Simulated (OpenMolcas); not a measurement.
# Nb³⁺ among point charges: CASSCF and CASPT2 levels and susceptibility, part 2 of 2

Aim: the splitting of the states of Nb³⁺ in the field of 6 point charges, its lowest levels with spin-orbit coupling and its magnetic susceptibility.

OpenMolcas 26.06; ANO-RCC-VDZP, DKH2, active space 2 electrons in 5 orbitals (4d), orbitals: per spin and parity. Surroundings: 6 point charges of -1 e arranged as a trigonal prism (D3h), 1.92 Å from the ion, with a polar angle of 58.4° against the regular 49.1°. The steps go on from the part before.

## Step 6: CASPT2: IPEA 0.25, imaginary shift 0.1 (closed shells correlated: 4s 4p)

a.inp reads:

```
>>> COPY JOB001 $Project.JobIph
&CASPT2
Multistate=10 1 2 3 4 5 6 7 8 9 10
NoMult
Frozen=14
IPEA=0.25
Imaginary=0.1
MaxIter=60
WThr=0.0 0.3 0.05
PrWF=0.5
NoMix
>>> COPY JOB002 $Project.JobIph
&CASPT2
Multistate=15 1 2 3 4 5 6 7 8 9 10 11 12 13 14 15
NoMult
Frozen=14
IPEA=0.25
Imaginary=0.1
MaxIter=60
WThr=0.0 0.3 0.05
PrWF=0.5
NoMix
```

Standard output:

```text
Orbital specifications:
      -----------------------

      Symmetry species                           1
                                                 a
      Frozen orbitals                           14
      Inactive orbitals                          4
      Active orbitals                            5
      Secondary orbitals                        20
      Deleted orbitals                           0
      Number of basis functions                 43
Type of calculation                        SS-CASPT2
      Fock operator                              state-specific
      IPEA shift                                 0.25
      Real shift                                 0.00
      Imaginary shift                            0.10
      The input orbitals will be transformed to quasi-canonical
Reference energy:       -3820.2054411268
      E2 (Non-variational):      -0.1715740565
      Shift correction:          -0.0001383563
      E2 (Variational):          -0.1717124128
      Total energy:           -3820.3771535396
      Residual norm:              0.0000003453
      Reference weight:           0.95800
      Contributions to the CASPT2 correlation energy
      Active & Virtual Only:         -0.0040589696
      One Inactive Excited:          -0.0609438166
      Two Inactive Excited:          -0.1065712702
Reference energy:       -3820.2054411210
      E2 (Non-variational):      -0.1709039862
      Shift correction:          -0.0001313366
      E2 (Variational):          -0.1710353228
      Total energy:           -3820.3764764438
      Residual norm:              0.0000002747
      Reference weight:           0.95851
      Contributions to the CASPT2 correlation energy
      Active & Virtual Only:         -0.0038764312
      One Inactive Excited:          -0.0604652971
      Two Inactive Excited:          -0.1065622579
::    CASPT2 Root  1     Total energy:  -3820.37715354
::    CASPT2 Root  2     Total energy:  -3820.37647644
::    CASPT2 Root  3     Total energy:  -3820.35976130
::    CASPT2 Root  4     Total energy:  -3820.35975843
::    CASPT2 Root  5     Total energy:  -3820.34208302
::    CASPT2 Root  6     Total energy:  -3820.34167953
::    CASPT2 Root  7     Total energy:  -3820.33877984
::    CASPT2 Root  8     Total energy:  -3820.31472934
::    CASPT2 Root  9     Total energy:  -3820.31472512
::    CASPT2 Root 10     Total energy:  -3820.30501002
Orbital specifications:
      -----------------------

      Symmetry species                           1
                                                 a
      Frozen orbitals                           14
      Inactive orbitals                          4
      Active orbitals                            5
      Secondary orbitals                        20
      Deleted orbitals                           0
      Number of basis functions                 43
Type of calculation                        SS-CASPT2
      Fock operator                              state-specific
      IPEA shift                                 0.25
      Real shift                                 0.00
      Imaginary shift                            0.10
      The input orbitals will be transformed to quasi-canonical
Reference energy:       -3820.1704316133
      E2 (Non-variational):      -0.1771260957
      Shift correction:          -0.0001791187
      E2 (Variational):          -0.1773052144
      Total energy:           -3820.3477368277
      Residual norm:              0.0000001886
      Reference weight:           0.95508
      Contributions to the CASPT2 correlation energy
      Active & Virtual Only:         -0.0099475003
      One Inactive Excited:          -0.0582507716
      Two Inactive Excited:          -0.1089278238
Reference energy:       -3820.1608538357
      E2 (Non-variational):      -0.1804632883
      Shift correction:          -0.0003385588
      E2 (Variational):          -0.1808018471
      Total energy:           -3820.3416556828
      Residual norm:              0.0000003014
      Reference weight:           0.95040
      Contributions to the CASPT2 correlation energy
      Active & Virtual Only:         -0.0101918776
      One Inactive Excited:          -0.0602236020
      Two Inactive Excited:          -0.1100478088
::    CASPT2 Root  1     Total energy:  -3820.34773683
::    CASPT2 Root  2     Total energy:  -3820.34165568
::    CASPT2 Root  3     Total energy:  -3820.34133423
::    CASPT2 Root  4     Total energy:  -3820.32003682
::    CASPT2 Root  5     Total energy:  -3820.32003863
::    CASPT2 Root  6     Total energy:  -3820.30485260
::    CASPT2 Root  7     Total energy:  -3820.30485323
::    CASPT2 Root  8     Total energy:  -3820.30112223
::    CASPT2 Root  9     Total energy:  -3820.29129824
::    CASPT2 Root 10     Total energy:  -3820.29125560
::    CASPT2 Root 11     Total energy:  -3820.28630984
::    CASPT2 Root 12     Total energy:  -3820.28173015
::    CASPT2 Root 13     Total energy:  -3820.28160018
::    CASPT2 Root 14     Total energy:  -3820.28429478
::    CASPT2 Root 15     Total energy:  -3820.21821660
```

This run: 4.1 s of run time, 1 thread, shared host.

SS-CASPT2: lowest energy less the reference's lowest, -0.1714 hartree; reference weights 0.932 to 0.959.

States without spin-orbit coupling:

```
state  degeneracy  E (cm-1)  free-ion L (%)
   3E           2         0         F (100)
   3E           2      3743          F (91)
  1A1           1      6382          D (51)
  3A1           1      7623         F (100)
  3A2           1      7711         F (100)
   1E           2      7752          D (79)
  3A2           1      8348          F (99)
   1E           2     12461          G (54)
   3E           2     13627          P (91)
  3A2           1     15759          P (99)
   1E           2     15794          D (54)
  1A1           1     16613          G (50)
   1E           2     18773         G (100)
  1A1           1     19864         G (100)
  1A2           1     20306         G (100)
   1E           2     20883          G (79)
  1A1           1     34808          S (95)
```

With spin-orbit coupling:

```
E (cm-1)  Degeneracy  Label  2S+1               g
       0           2      E     3  0.00 0.00 0.13
     520           2      E     3  0.00 0.00 3.86
    1230           1     A2     3                
    1230           1     A1     3                
    3690           1     A1     3                
    4150           1     A2     3                
    4420           2      E     3  0.00 0.00 1.94
    4830           2      E     3  0.00 0.00 5.89
    7210           2      E     3  0.00 0.00 2.22
    7320           1     A1     1                
    8370           1     A2     3                
    8460           1     A1     3                
    8720           2      E     1  0.00 0.00 3.41
    9090           2      E     3  0.00 0.00 3.93
    9160           1     A1     3                
    9240           2      E     3  0.00 0.00 9.80
   13070           2      E     1  0.00 0.00 2.01
   13970           1     A1     3                
   14070           1     A2     3                
   14280           2      E     3  0.00 0.00 1.93
   14690           2      E     3  0.00 0.00 5.85
   16110           2      E     3  0.00 0.00 3.03
   16320           1     A1     3                
   17150           2      E     1  0.00 0.00 2.72
```

Powder χT (cm³ K/mol): 0.00 at 2 K, 0.01 at 5 K, 0.01 at 10 K, 0.02 at 20 K, 0.05 at 50 K, 0.10 at 100 K, 0.15 at 150 K, 0.21 at 200 K, 0.26 at 250 K, 0.32 at 300 K.

## Step 7: The methods side by side

A. CASSCF
B. SS-CASPT2, IPEA 0.25, imaginary shift 0.1 (closed shells correlated: 4s 4p)

```
method  ground state  first state of that spin (cm-1)  first gap with spin-orbit (cm-1)  χT at 300 K
     A            3E                          3E 4031                             521.9         0.32
     B            3E                          3E 3743                             515.7         0.32
```

## Step 8: Summary of results

What follows sums up all 2 parts.

| quantity | value |
| --- | --- |
| method | SS-CASPT2, IPEA 0.25, imaginary shift 0.1 (closed shells correlated: 4s 4p) |
| spin-free ground state | 3E, 2-fold in its orbital part |
| first state of the same spin within the active space | 3E at 3740 cm⁻¹ |
| lowest level | 2-fold E, g = 0.00, 0.00, 0.13 |
| next level | 515.7 cm⁻¹ |
| χT at 300 K | 0.32 cm³ K/mol |
| effective moment at 300 K | 1.60 μB |

Cost by method:

```
                                              method  time of its own steps  time with the reference
                                           A. CASSCF                  9.5 s                    9.5 s
B. SS-CASPT2, IPEA 0.25, imaginary shift 0.1, +4s 4p                  4.1 s                     14 s
```

Times are of one thread on a shared host.

In words: The spin-free ground state (3E) comes to 100 % from free-ion F terms and keeps the highest spin of the shell. χT at 300 K is 0.32, against 1.00 cm³ K/mol for the spin alone, so spin-orbit coupling lowers it. CASPT2 does not keep the components of a term degenerate, and the means are used. The field of point charges can differ much from that of real complexes. Point charges carry no covalency, so the field is a model and not that of real ligands.

Timing: of two timed runs behind this, the shorter needed 4.1 s of wall time and the longer 9.5 s, on one thread (processor not recorded).
